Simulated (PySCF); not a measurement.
# C₅H₄F₂: core binding energies at several levels of theory, part 2 of 3

PySCF 2.14.0. Atoms count from 0. Earlier steps stand in the parts before.

### 6 Core holes by ΔSCF: PBE, X2C

What the job is given:

```
{"job": {"kind": "xps", "xc": "PBE"}, "charge": 0, "multiplicity": 1}
F      2.458718    -0.608072    -0.499354
C      1.195294    -0.340245    -0.230553
C      0.255095    -1.157400     0.272156
C     -1.011224    -0.365945     0.387960
C     -0.668224     1.003586    -0.112267
C      0.627253     0.987176    -0.467718
F      1.354921     1.969889    -0.962777
H      0.377753    -2.202485     0.550460
H     -1.825125    -0.818072    -0.208472
H     -1.377518    -0.337680     1.430556
H     -1.352506     1.848018    -0.170658
```

Level: delta-SCF UKS PBE, pcX-2 on the ionised atom, pcseg-1 elsewhere, spin-free X2C.

Output:

```text
ground state, core basis on atom 0 (F), 149 functions
  cycle   1  E = -392.29566107  |g| = 6.37e-01
  cycle   2  E = -392.11032810  |g| = 1.13e+00
  cycle   3  E = -392.35921927  |g| = 2.34e-01
  cycle   4  E = -392.37396875  |g| = 6.85e-02
  cycle   5  E = -392.37481005  |g| = 3.07e-02
  cycle   6  E = -392.37499730  |g| = 4.58e-03
  cycle   7  E = -392.37500048  |g| = 1.39e-03
  cycle   8  E = -392.37500094  |g| = 5.29e-04
  cycle   9  E = -392.37500194  |g| = 2.71e-04
  E(ground) = -392.37568741 Eh
hole in F 1s of atom 0
  cycle   1  E = -366.02532342  |g| = 2.61e+00
  cycle   2  E = -364.06897308  |g| = 2.89e+00
  cycle   3  E = -366.05248493  |g| = 1.24e+00
  cycle   4  E = -366.77837905  |g| = 5.67e-01
  cycle   5  E = -366.86052745  |g| = 3.66e-01
  cycle   6  E = -366.92881484  |g| = 9.80e-02
  cycle   7  E = -366.93124376  |g| = 5.71e-02
  cycle   8  E = -366.93292458  |g| = 8.72e-03
  cycle   9  E = -366.93294657  |g| = 6.17e-03
  cycle  10  E = -366.93296308  |g| = 6.52e-04
  cycle  11  E = -366.93296410  |g| = 2.87e-04
  E(ion) = -366.93350375 Eh   <S^2> = 0.7543   hole on atom = 1.000   binding energy = 692.317 eV
ground state, core basis on atom 1 (C), 149 functions
  cycle   1  E = -392.33111338  |g| = 1.11e-01
  cycle   2  E = -392.32732866  |g| = 1.71e-01
  cycle   3  E = -392.33208933  |g| = 3.18e-02
  cycle   4  E = -392.33210290  |g| = 2.67e-02
  cycle   5  E = -392.33229547  |g| = 2.90e-03
  cycle   6  E = -392.33229507  |g| = 3.10e-04
  E(ground) = -392.33255334 Eh
hole in C 1s of atom 1
  cycle   1  E = -381.03484726  |g| = 1.53e+00
  cycle   2  E = -377.13975547  |g| = 3.07e+00
  cycle   3  E = -380.80557349  |g| = 1.39e+00
  cycle   4  E = -381.45761404  |g| = 5.99e-01
  cycle   5  E = -381.51582148  |g| = 3.97e-01
  cycle   6  E = -381.57140298  |g| = 2.09e-01
  cycle   7  E = -381.59386573  |g| = 6.95e-02
  cycle   8  E = -381.59547341  |g| = 3.23e-02
  cycle   9  E = -381.59601004  |g| = 7.79e-03
  cycle  10  E = -381.59603589  |g| = 3.43e-03
  cycle  11  E = -381.59604204  |g| = 1.69e-03
  cycle  12  E = -381.59604378  |g| = 5.02e-04
  cycle  13  E = -381.59604469  |g| = 2.07e-04
  E(ion) = -381.59640159 Eh   <S^2> = 0.7713   hole on atom = 1.000   binding energy = 292.146 eV
ground state, core basis on atom 2 (C), 149 functions
  cycle   1  E = -392.32721298  |g| = 7.95e-02
  cycle   2  E = -392.32570161  |g| = 8.38e-02
  cycle   3  E = -392.32642621  |g| = 6.28e-02
  cycle   4  E = -392.32744651  |g| = 1.68e-02
  cycle   5  E = -392.32749989  |g| = 1.57e-03
  cycle   6  E = -392.32750033  |g| = 6.98e-04
  cycle   7  E = -392.32750101  |g| = 2.74e-04
  E(ground) = -392.32775448 Eh
hole in C 1s of atom 2
  cycle   1  E = -381.10912366  |g| = 1.53e+00
  cycle   2  E = -379.62815663  |g| = 2.30e+00
  cycle   3  E = -381.52360564  |g| = 5.66e-01
  cycle   4  E = -381.54799059  |g| = 4.99e-01
  cycle   5  E = -381.66952360  |g| = 1.65e-01
  cycle   6  E = -381.68199436  |g| = 6.44e-02
  cycle   7  E = -381.68359533  |g| = 2.21e-02
  cycle   8  E = -381.68380530  |g| = 5.96e-03
  cycle   9  E = -381.68382423  |g| = 1.41e-03
  cycle  10  E = -381.68382442  |g| = 6.43e-04
  cycle  11  E = -381.68382471  |g| = 3.25e-04
  E(ion) = -381.68405451 Eh   <S^2> = 0.7671   hole on atom = 1.000   binding energy = 289.630 eV
ground state, core basis on atom 3 (C), 149 functions
  cycle   1  E = -392.32524797  |g| = 7.45e-02
  cycle   2  E = -392.32483144  |g| = 4.51e-02
  cycle   3  E = -392.32427641  |g| = 6.30e-02
  cycle   4  E = -392.32532061  |g| = 1.39e-02
  cycle   5  E = -392.32537003  |g| = 6.22e-04
  cycle   6  E = -392.32536899  |g| = 4.41e-04
  E(ground) = -392.32572657 Eh
hole in C 1s of atom 3
  cycle   1  E = -381.08832060  |g| = 1.53e+00
  cycle   2  E = -379.89960567  |g| = 2.16e+00
  cycle   3  E = -381.47538801  |g| = 5.90e-01
  cycle   4  E = -381.49711075  |g| = 5.40e-01
  cycle   5  E = -381.63961381  |g| = 7.00e-02
  cycle   6  E = -381.64175031  |g| = 2.00e-02
  cycle   7  E = -381.64191705  |g| = 7.32e-03
  cycle   8  E = -381.64193081  |g| = 3.50e-03
  cycle   9  E = -381.64193640  |g| = 5.26e-04
  cycle  10  E = -381.64193626  |g| = 3.07e-04
  E(ion) = -381.64215522 Eh   <S^2> = 0.7601   hole on atom = 1.000   binding energy = 290.715 eV
```

Wall time 15 s (1 thread of Arm Neoverse V1, shared host); peak memory 0.57 GiB.

The holes in one table. −ε is the ground-state orbital energy:

```csv
hole,stands for,environment,ΔSCF (eV),−ε (eV),⟨S²⟩
F1s on F0,"F0, F6",vinylic fluorine,692.32,661.4,0.754
C1s on C1,"C1, C5",fully substituted alkene carbon,292.15,271.5,0.771
C1s on C2,"C2, C4",alkene CH,289.63,269.4,0.767
C1s on C3,C3,allylic sp3 CH2,290.71,269.9,0.760
```

Each hole run stands for the others of its class of like atoms.

### 7 X-ray photoelectron lines: HF, X2C

The job, as its differences from that of step 6:

```diff
@@ -1,2 +1,2 @@
-{"job": {"kind": "xps", "xc": "PBE"}, "charge": 0, "multiplicity": 1}
+{"job": {"kind": "xps", "xc": "HF"}, "charge": 0, "multiplicity": 1}
 F      2.458718    -0.608072    -0.499354
```

Method: delta-SCF UKS HF, pcX-2 on the ionised atom, pcseg-1 elsewhere, spin-free X2C.

Output:

```text
ground state, core basis on atom 0 (F), 149 functions
  cycle   1  E = -390.55362375  |g| = 7.29e-01
  cycle   2  E = -390.65259048  |g| = 4.23e-01
  cycle   3  E = -390.68465256  |g| = 8.25e-02
  cycle   4  E = -390.68673292  |g| = 1.73e-02
  cycle   5  E = -390.68685067  |g| = 4.98e-03
  cycle   6  E = -390.68686449  |g| = 1.82e-03
  cycle   7  E = -390.68686651  |g| = 4.32e-04
  E(ground) = -390.68686651 Eh
hole in F 1s of atom 0
  cycle   1  E = -364.33513447  |g| = 2.56e+00
  cycle   2  E = -365.00083141  |g| = 1.17e+00
  cycle   3  E = -365.22753196  |g| = 9.18e-02
  cycle   4  E = -365.23008972  |g| = 3.00e-02
  cycle   5  E = -365.23052192  |g| = 1.20e-02
  cycle   6  E = -365.23066012  |g| = 4.57e-03
  cycle   7  E = -365.23068127  |g| = 1.76e-03
  cycle   8  E = -365.23068703  |g| = 1.15e-03
  cycle   9  E = -365.23069167  |g| = 1.11e-03
  cycle  10  E = -365.23069429  |g| = 1.11e-03
  cycle  11  E = -365.23068945  |g| = 1.07e-03
  cycle  12  E = -365.23066402  |g| = 8.03e-04
  cycle  13  E = -365.23065503  |g| = 6.68e-04
  cycle  14  E = -365.23065387  |g| = 5.78e-04
  cycle  15  E = -365.23065455  |g| = 3.91e-04
  E(ion) = -365.23065455 Eh   <S^2> = 0.7622   hole on atom = 1.000   binding energy = 692.699 eV
ground state, core basis on atom 1 (C), 149 functions
  cycle   1  E = -390.64133922  |g| = 6.47e-02
  cycle   2  E = -390.64181477  |g| = 3.82e-02
  cycle   3  E = -390.64204203  |g| = 4.11e-03
  cycle   4  E = -390.64204818  |g| = 1.05e-03
  cycle   5  E = -390.64204866  |g| = 4.92e-04
  E(ground) = -390.64204866 Eh
hole in C 1s of atom 1
  cycle   1  E = -379.29663279  |g| = 1.50e+00
  cycle   2  E = -379.56433555  |g| = 9.49e-01
  cycle   3  E = -379.85069940  |g| = 1.60e-01
  cycle   4  E = -379.86221504  |g| = 4.94e-02
  cycle   5  E = -379.86404017  |g| = 2.60e-02
  cycle   6  E = -379.86568450  |g| = 1.92e-02
  cycle   7  E = -379.86716203  |g| = 1.61e-02
  cycle   8  E = -379.86862694  |g| = 1.45e-02
  cycle   9  E = -379.87040286  |g| = 1.21e-02
  cycle  10  E = -379.87181719  |g| = 1.05e-02
  cycle  11  E = -379.87270255  |g| = 9.24e-03
  cycle  12  E = -379.87363732  |g| = 7.43e-03
  cycle  13  E = -379.87431904  |g| = 4.35e-03
  cycle  14  E = -379.87447008  |g| = 1.66e-03
  cycle  15  E = -379.87447300  |g| = 1.01e-03
  cycle  16  E = -379.87447828  |g| = 4.68e-04
  E(ion) = -379.87447828 Eh   <S^2> = 1.3029   hole on atom = 1.000   binding energy = 293.001 eV
ground state, core basis on atom 2 (C), 149 functions
  cycle   1  E = -390.63589370  |g| = 3.22e-02
  cycle   2  E = -390.63604351  |g| = 1.00e-02
  cycle   3  E = -390.63606484  |g| = 4.82e-03
  cycle   4  E = -390.63607052  |g| = 6.76e-04
  cycle   5  E = -390.63607076  |g| = 2.67e-04
  E(ground) = -390.63607076 Eh
hole in C 1s of atom 2
  cycle   1  E = -379.38123995  |g| = 1.50e+00
  cycle   2  E = -379.67378177  |g| = 9.12e-01
  cycle   3  E = -379.95144218  |g| = 1.29e-01
  cycle   4  E = -379.96026359  |g| = 3.87e-02
  cycle   5  E = -379.96161153  |g| = 2.22e-02
  cycle   6  E = -379.96275091  |g| = 1.35e-02
  cycle   7  E = -379.96329530  |g| = 9.43e-03
  cycle   8  E = -379.96367154  |g| = 7.69e-03
  cycle   9  E = -379.96411218  |g| = 5.99e-03
  cycle  10  E = -379.96439006  |g| = 5.32e-03
  cycle  11  E = -379.96461553  |g| = 4.87e-03
  cycle  12  E = -379.96496700  |g| = 3.98e-03
  cycle  13  E = -379.96534067  |g| = 1.82e-03
  cycle  14  E = -379.96536700  |g| = 7.62e-04
  cycle  15  E = -379.96536900  |g| = 3.35e-04
  E(ion) = -379.96536900 Eh   <S^2> = 1.0060   hole on atom = 1.000   binding energy = 290.365 eV
ground state, core basis on atom 3 (C), 149 functions
  cycle   1  E = -390.63311174  |g| = 2.89e-02
  cycle   2  E = -390.63322503  |g| = 6.59e-03
  cycle   3  E = -390.63323582  |g| = 3.26e-03
  cycle   4  E = -390.63323859  |g| = 5.87e-04
  cycle   5  E = -390.63323875  |g| = 2.14e-04
  E(ground) = -390.63323875 Eh
hole in C 1s of atom 3
  cycle   1  E = -379.36728691  |g| = 1.50e+00
  cycle   2  E = -379.70751124  |g| = 7.85e-01
  cycle   3  E = -379.91157114  |g| = 1.17e-01
  cycle   4  E = -379.91744127  |g| = 3.00e-02
  cycle   5  E = -379.91804905  |g| = 1.60e-02
  cycle   6  E = -379.91846192  |g| = 9.06e-03
  cycle   7  E = -379.91867760  |g| = 3.28e-03
  cycle   8  E = -379.91870632  |g| = 1.90e-03
  cycle   9  E = -379.91871765  |g| = 1.56e-03
  cycle  10  E = -379.91872957  |g| = 1.33e-03
  cycle  11  E = -379.91874726  |g| = 9.14e-04
  cycle  12  E = -379.91875960  |g| = 3.66e-04
  E(ion) = -379.91875960 Eh   <S^2> = 0.7890   hole on atom = 1.000   binding energy = 291.556 eV
```

Run time: 20 s. Hardware: 1 thread of Arm Neoverse V1, shared host; peak memory 0.57 GiB.

The holes in one table. −ε is the ground-state orbital energy:

```csv
hole,stands for,environment,ΔSCF (eV),−ε (eV),⟨S²⟩
F1s on F0,"F0, F6",vinylic fluorine,692.70,717.1,0.762
C1s on C1,"C1, C5",fully substituted alkene carbon,293.00 (doubtful),308.7,1.303
C1s on C2,"C2, C4",alkene CH,290.36 (doubtful),306.3,1.006
C1s on C3,C3,allylic sp3 CH2,291.56,306.6,0.789
```

Each hole run stands for the others of its class of like atoms.

Doubtful: the ion did not converge, its hole moved, or its ⟨S²⟩ is well above 0.75.

### 8 X-ray photoelectron lines: SCAN, X2C

The job, as its differences from that of step 7:

```diff
@@ -1,2 +1,2 @@
-{"job": {"kind": "xps", "xc": "HF"}, "charge": 0, "multiplicity": 1}
+{"job": {"kind": "xps", "basis": "pcX-1"}, "charge": 0, "multiplicity": 1}
 F      2.458718    -0.608072    -0.499354
```

Method: delta-SCF UKS SCAN, pcX-1 on the ionised atom, pcseg-1 elsewhere, spin-free X2C.

Output:

```text
ground state, core basis on atom 0 (F), 128 functions
  cycle   1  E = -392.51278324  |g| = 6.55e-01
  cycle   2  E = -392.39615601  |g| = 1.01e+00
  cycle   3  E = -392.58019363  |g| = 1.81e-01
  cycle   4  E = -392.58881391  |g| = 5.65e-02
  cycle   5  E = -392.58943419  |g| = 2.75e-02
  cycle   6  E = -392.58959465  |g| = 4.52e-03
  cycle   7  E = -392.58959882  |g| = 1.14e-03
  cycle   8  E = -392.58959901  |g| = 8.13e-04
  cycle   9  E = -392.58960029  |g| = 2.49e-04
  E(ground) = -392.59514300 Eh
hole in F 1s of atom 0
  cycle   1  E = -366.21389578  |g| = 2.57e+00
  cycle   2  E = -364.56672611  |g| = 2.61e+00
  cycle   3  E = -366.31455794  |g| = 1.16e+00
  cycle   4  E = -367.00303190  |g| = 4.32e-01
  cycle   5  E = -367.04430430  |g| = 2.99e-01
  cycle   6  E = -367.09090839  |g| = 7.45e-02
  cycle   7  E = -367.09258533  |g| = 3.69e-02
  cycle   8  E = -367.09323856  |g| = 6.46e-03
  cycle   9  E = -367.09325588  |g| = 4.76e-03
  cycle  10  E = -367.09326811  |g| = 1.25e-03
  cycle  11  E = -367.09327177  |g| = 9.90e-04
  cycle  12  E = -367.09327390  |g| = 9.32e-04
  cycle  13  E = -367.09327806  |g| = 9.25e-04
  cycle  14  E = -367.09328604  |g| = 9.25e-04
  cycle  15  E = -367.09329685  |g| = 9.21e-04
  cycle  16  E = -367.09330309  |g| = 9.11e-04
  cycle  17  E = -367.09333595  |g| = 6.91e-04
  cycle  18  E = -367.09333998  |g| = 5.14e-04
  cycle  19  E = -367.09333775  |g| = 2.03e-03
  cycle  20  E = -367.09333399  |g| = 2.38e-03
  cycle  21  E = -367.09333933  |g| = 1.84e-03
  cycle  22  E = -367.09326988  |g| = 5.09e-03
  cycle  23  E = -367.09329826  |g| = 3.99e-03
  cycle  24  E = -367.09333871  |g| = 1.35e-03
  cycle  25  E = -367.09334391  |g| = 4.82e-04
  E(ion) = -367.10406554 Eh   <S^2> = 0.7767   hole on atom = 1.000   binding energy = 693.648 eV
ground state, core basis on atom 1 (C), 128 functions
  cycle   1  E = -392.59375512  |g| = 3.21e-02
  cycle   2  E = -392.59343765  |g| = 4.54e-02
  cycle   3  E = -392.59387673  |g| = 1.31e-02
  cycle   4  E = -392.59391894  |g| = 5.57e-03
  cycle   5  E = -392.59392756  |g| = 8.23e-04
  cycle   6  E = -392.59392897  |g| = 3.73e-04
  E(ground) = -392.59677942 Eh
hole in C 1s of atom 1
  cycle   1  E = -381.25137853  |g| = 1.51e+00
  cycle   2  E = -377.88891474  |g| = 2.80e+00
  cycle   3  E = -381.09427797  |g| = 1.32e+00
  cycle   4  E = -381.70828487  |g| = 5.28e-01
  cycle   5  E = -381.76989534  |g| = 3.06e-01
  cycle   6  E = -381.80217894  |g| = 1.67e-01
  cycle   7  E = -381.81680647  |g| = 4.32e-02
  cycle   8  E = -381.81760704  |g| = 2.08e-02
  cycle   9  E = -381.81797709  |g| = 9.14e-03
  cycle  10  E = -381.81816936  |g| = 7.59e-03
  cycle  11  E = -381.81836116  |g| = 6.47e-03
  cycle  12  E = -381.81847201  |g| = 4.98e-03
  cycle  13  E = -381.81855301  |g| = 3.27e-03
  cycle  14  E = -381.81862224  |g| = 1.74e-03
  cycle  15  E = -381.81864071  |g| = 9.95e-04
  cycle  16  E = -381.81864187  |g| = 6.78e-04
  cycle  17  E = -381.81864275  |g| = 2.51e-04
  E(ion) = -381.82226278 Eh   <S^2> = 0.8649   hole on atom = 1.000   binding energy = 293.190 eV
ground state, core basis on atom 2 (C), 128 functions
  cycle   1  E = -392.59304021  |g| = 4.95e-02
  cycle   2  E = -392.59103402  |g| = 9.88e-02
  cycle   3  E = -392.59354288  |g| = 1.25e-02
  cycle   4  E = -392.59358022  |g| = 5.86e-03
  cycle   5  E = -392.59358610  |g| = 1.43e-03
  cycle   6  E = -392.59358700  |g| = 4.65e-04
  E(ground) = -392.59709815 Eh
hole in C 1s of atom 2
  cycle   1  E = -381.33731874  |g| = 1.51e+00
  cycle   2  E = -380.31558515  |g| = 2.01e+00
  cycle   3  E = -381.77528678  |g| = 5.35e-01
  cycle   4  E = -381.83796297  |g| = 3.79e-01
  cycle   5  E = -381.90725950  |g| = 1.35e-01
  cycle   6  E = -381.91581896  |g| = 5.03e-02
  cycle   7  E = -381.91688547  |g| = 1.54e-02
  cycle   8  E = -381.91701491  |g| = 6.94e-03
  cycle   9  E = -381.91708130  |g| = 3.83e-03
  cycle  10  E = -381.91713150  |g| = 2.99e-03
  cycle  11  E = -381.91716347  |g| = 2.09e-03
  cycle  12  E = -381.91718162  |g| = 1.41e-03
  cycle  13  E = -381.91718618  |g| = 7.83e-04
  cycle  14  E = -381.91718642  |g| = 2.54e-04
  E(ion) = -381.92101354 Eh   <S^2> = 0.7977   hole on atom = 1.000   binding energy = 290.511 eV
ground state, core basis on atom 3 (C), 128 functions
  cycle   1  E = -392.59213092  |g| = 4.30e-02
  cycle   2  E = -392.59122152  |g| = 7.04e-02
  cycle   3  E = -392.59246973  |g| = 1.66e-02
  cycle   4  E = -392.59253738  |g| = 4.66e-03
  cycle   5  E = -392.59254325  |g| = 8.36e-04
  cycle   6  E = -392.59254383  |g| = 3.86e-04
  E(ground) = -392.59568999 Eh
hole in C 1s of atom 3
  cycle   1  E = -381.31860519  |g| = 1.51e+00
  cycle   2  E = -380.55474943  |g| = 1.86e+00
  cycle   3  E = -381.75105198  |g| = 5.18e-01
  cycle   4  E = -381.79414594  |g| = 4.07e-01
  cycle   5  E = -381.87445423  |g| = 5.67e-02
  cycle   6  E = -381.87588716  |g| = 1.43e-02
  cycle   7  E = -381.87599245  |g| = 5.14e-03
  cycle   8  E = -381.87600759  |g| = 3.55e-03
  cycle   9  E = -381.87601518  |g| = 1.92e-03
  cycle  10  E = -381.87601940  |g| = 7.40e-04
  cycle  11  E = -381.87601960  |g| = 7.70e-04
  cycle  12  E = -381.87602079  |g| = 2.58e-04
  E(ion) = -381.87917194 Eh   <S^2> = 0.7688   hole on atom = 1.000   binding energy = 291.611 eV
```

It took 25 s on 1 thread of Arm Neoverse V1, shared host; peak memory 0.57 GiB.

The holes in one table. −ε is the ground-state orbital energy:

```csv
hole,stands for,environment,ΔSCF (eV),−ε (eV),⟨S²⟩
F1s on F0,"F0, F6",vinylic fluorine,693.65,667.2,0.777
C1s on C1,"C1, C5",fully substituted alkene carbon,293.19 (doubtful),276.3,0.865
C1s on C2,"C2, C4",alkene CH,290.51,273.9,0.798
C1s on C3,C3,allylic sp3 CH2,291.61,274.4,0.769
```

Each hole run stands for the others of its class of like atoms.

Doubtful: the ion did not converge, its hole moved, or its ⟨S²⟩ is well above 0.75.

### 9 Core holes by ΔSCF: SCAN, X2C

The job, as its differences from that of step 8:

```diff
@@ -1,2 +1,2 @@
-{"job": {"kind": "xps", "basis": "pcX-1"}, "charge": 0, "multiplicity": 1}
+{"job": {"kind": "xps", "basis": "def2-TZVP"}, "charge": 0, "multiplicity": 1}
 F      2.458718    -0.608072    -0.499354
```

Method: delta-SCF UKS SCAN, def2-TZVP on the ionised atom, pcseg-1 elsewhere, spin-free X2C.

Output:

```text
ground state, core basis on atom 0 (F), 135 functions
  cycle   1  E = -392.57432285  |g| = 6.49e-01
  cycle   2  E = -392.45537634  |g| = 1.01e+00
  cycle   3  E = -392.64289217  |g| = 1.73e-01
  cycle   4  E = -392.65069759  |g| = 5.60e-02
  cycle   5  E = -392.65132312  |g| = 2.74e-02
  cycle   6  E = -392.65148602  |g| = 4.61e-03
  cycle   7  E = -392.65149031  |g| = 1.06e-03
  cycle   8  E = -392.65148956  |g| = 8.02e-04
  cycle   9  E = -392.65149145  |g| = 2.41e-04
  E(ground) = -392.65664510 Eh
hole in F 1s of atom 0
  cycle   1  E = -366.26765234  |g| = 2.46e+00
  cycle   2  E = -364.65082608  |g| = 2.39e+00
  cycle   3  E = -366.30096513  |g| = 1.20e+00
  cycle   4  E = -367.05763819  |g| = 4.10e-01
  cycle   5  E = -367.08146142  |g| = 3.11e-01
  cycle   6  E = -367.13173978  |g| = 8.24e-02
  cycle   7  E = -367.13391365  |g| = 3.84e-02
  cycle   8  E = -367.13462476  |g| = 7.18e-03
  cycle   9  E = -367.13464733  |g| = 4.80e-03
  cycle  10  E = -367.13465892  |g| = 1.28e-03
  cycle  11  E = -367.13466190  |g| = 9.07e-04
  cycle  12  E = -367.13466365  |g| = 8.46e-04
  cycle  13  E = -367.13466783  |g| = 8.34e-04
  cycle  14  E = -367.13467768  |g| = 8.27e-04
  cycle  15  E = -367.13469388  |g| = 8.27e-04
  cycle  16  E = -367.13469558  |g| = 8.03e-04
  cycle  17  E = -367.13471807  |g| = 6.14e-04
  cycle  18  E = -367.13472456  |g| = 7.65e-04
  cycle  19  E = -367.13471965  |g| = 4.66e-04
  E(ion) = -367.14533974 Eh   <S^2> = 0.7670   hole on atom = 1.000   binding energy = 694.198 eV
ground state, core basis on atom 1 (C), 135 functions
  cycle   1  E = -392.61887145  |g| = 9.76e-02
  cycle   2  E = -392.61508209  |g| = 1.77e-01
  cycle   3  E = -392.62028440  |g| = 1.47e-02
  cycle   4  E = -392.62033852  |g| = 5.32e-03
  cycle   5  E = -392.62034500  |g| = 1.43e-03
  cycle   6  E = -392.62034516  |g| = 5.60e-04
  cycle   7  E = -392.62034424  |g| = 1.05e-04
  E(ground) = -392.62381381 Eh
hole in C 1s of atom 1
  cycle   1  E = -381.28016904  |g| = 1.48e+00
  cycle   2  E = -377.97382190  |g| = 2.65e+00
  cycle   3  E = -381.10179578  |g| = 1.32e+00
  cycle   4  E = -381.71620572  |g| = 5.40e-01
  cycle   5  E = -381.79378632  |g| = 2.83e-01
  cycle   6  E = -381.81792124  |g| = 1.63e-01
  cycle   7  E = -381.83152012  |g| = 4.33e-02
  cycle   8  E = -381.83243422  |g| = 1.97e-02
  cycle   9  E = -381.83280052  |g| = 9.72e-03
  cycle  10  E = -381.83303046  |g| = 8.06e-03
  cycle  11  E = -381.83323974  |g| = 6.75e-03
  cycle  12  E = -381.83334588  |g| = 5.06e-03
  cycle  13  E = -381.83343173  |g| = 3.26e-03
  cycle  14  E = -381.83348941  |g| = 1.76e-03
  cycle  15  E = -381.83350959  |g| = 9.88e-04
  cycle  16  E = -381.83351138  |g| = 6.77e-04
  cycle  17  E = -381.83351178  |g| = 2.74e-04
  E(ion) = -381.83717630 Eh   <S^2> = 0.8697   hole on atom = 1.000   binding energy = 293.519 eV
ground state, core basis on atom 2 (C), 135 functions
  cycle   1  E = -392.61482526  |g| = 2.30e-02
  cycle   2  E = -392.61450121  |g| = 4.16e-02
  cycle   3  E = -392.61494064  |g| = 7.90e-03
  cycle   4  E = -392.61495530  |g| = 3.11e-03
  cycle   5  E = -392.61495723  |g| = 5.33e-04
  cycle   6  E = -392.61495652  |g| = 3.23e-04
  E(ground) = -392.61909461 Eh
hole in C 1s of atom 2
  cycle   1  E = -381.35759305  |g| = 1.48e+00
  cycle   2  E = -380.33001783  |g| = 1.89e+00
  cycle   3  E = -381.74459682  |g| = 5.93e-01
  cycle   4  E = -381.85813936  |g| = 3.49e-01
  cycle   5  E = -381.91288629  |g| = 1.46e-01
  cycle   6  E = -381.92301651  |g| = 5.08e-02
  cycle   7  E = -381.92413160  |g| = 1.55e-02
  cycle   8  E = -381.92426477  |g| = 7.21e-03
  cycle   9  E = -381.92433866  |g| = 3.96e-03
  cycle  10  E = -381.92439380  |g| = 3.07e-03
  cycle  11  E = -381.92443010  |g| = 2.27e-03
  cycle  12  E = -381.92444889  |g| = 1.40e-03
  cycle  13  E = -381.92445420  |g| = 9.57e-04
  cycle  14  E = -381.92445550  |g| = 3.15e-04
  E(ion) = -381.92840726 Eh   <S^2> = 0.7983   hole on atom = 1.000   binding energy = 290.908 eV
ground state, core basis on atom 3 (C), 135 functions
  cycle   1  E = -392.61254462  |g| = 2.43e-02
  cycle   2  E = -392.61213881  |g| = 4.49e-02
  cycle   3  E = -392.61267326  |g| = 8.23e-03
  cycle   4  E = -392.61268966  |g| = 2.70e-03
  cycle   5  E = -392.61268940  |g| = 5.29e-04
  cycle   6  E = -392.61269089  |g| = 2.81e-04
  E(ground) = -392.61640454 Eh
hole in C 1s of atom 3
  cycle   1  E = -381.33853215  |g| = 1.48e+00
  cycle   2  E = -380.56439583  |g| = 1.77e+00
  cycle   3  E = -381.72853363  |g| = 5.67e-01
  cycle   4  E = -381.80424161  |g| = 3.99e-01
  cycle   5  E = -381.88185196  |g| = 5.34e-02
  cycle   6  E = -381.88318870  |g| = 1.60e-02
  cycle   7  E = -381.88330825  |g| = 6.66e-03
  cycle   8  E = -381.88332875  |g| = 4.19e-03
  cycle   9  E = -381.88334133  |g| = 1.90e-03
  cycle  10  E = -381.88334445  |g| = 8.29e-04
  cycle  11  E = -381.88334681  |g| = 1.01e-03
  cycle  12  E = -381.88334694  |g| = 2.42e-04
  E(ion) = -381.88655670 Eh   <S^2> = 0.7681   hole on atom = 1.000   binding energy = 291.974 eV
```

It took 27 s on 1 thread of Arm Neoverse V1, shared host; peak memory 0.57 GiB.

The holes in one table. −ε is the ground-state orbital energy:

```csv
hole,stands for,environment,ΔSCF (eV),−ε (eV),⟨S²⟩
F1s on F0,"F0, F6",vinylic fluorine,694.20,667.6,0.767
C1s on C1,"C1, C5",fully substituted alkene carbon,293.52 (doubtful),276.2,0.870
C1s on C2,"C2, C4",alkene CH,290.91,273.9,0.798
C1s on C3,C3,allylic sp3 CH2,291.97,274.4,0.768
```

Each hole run stands for the others of its class of like atoms.

Doubtful: the ion did not converge, its hole moved, or its ⟨S²⟩ is well above 0.75.

[end of part 2 of 3]
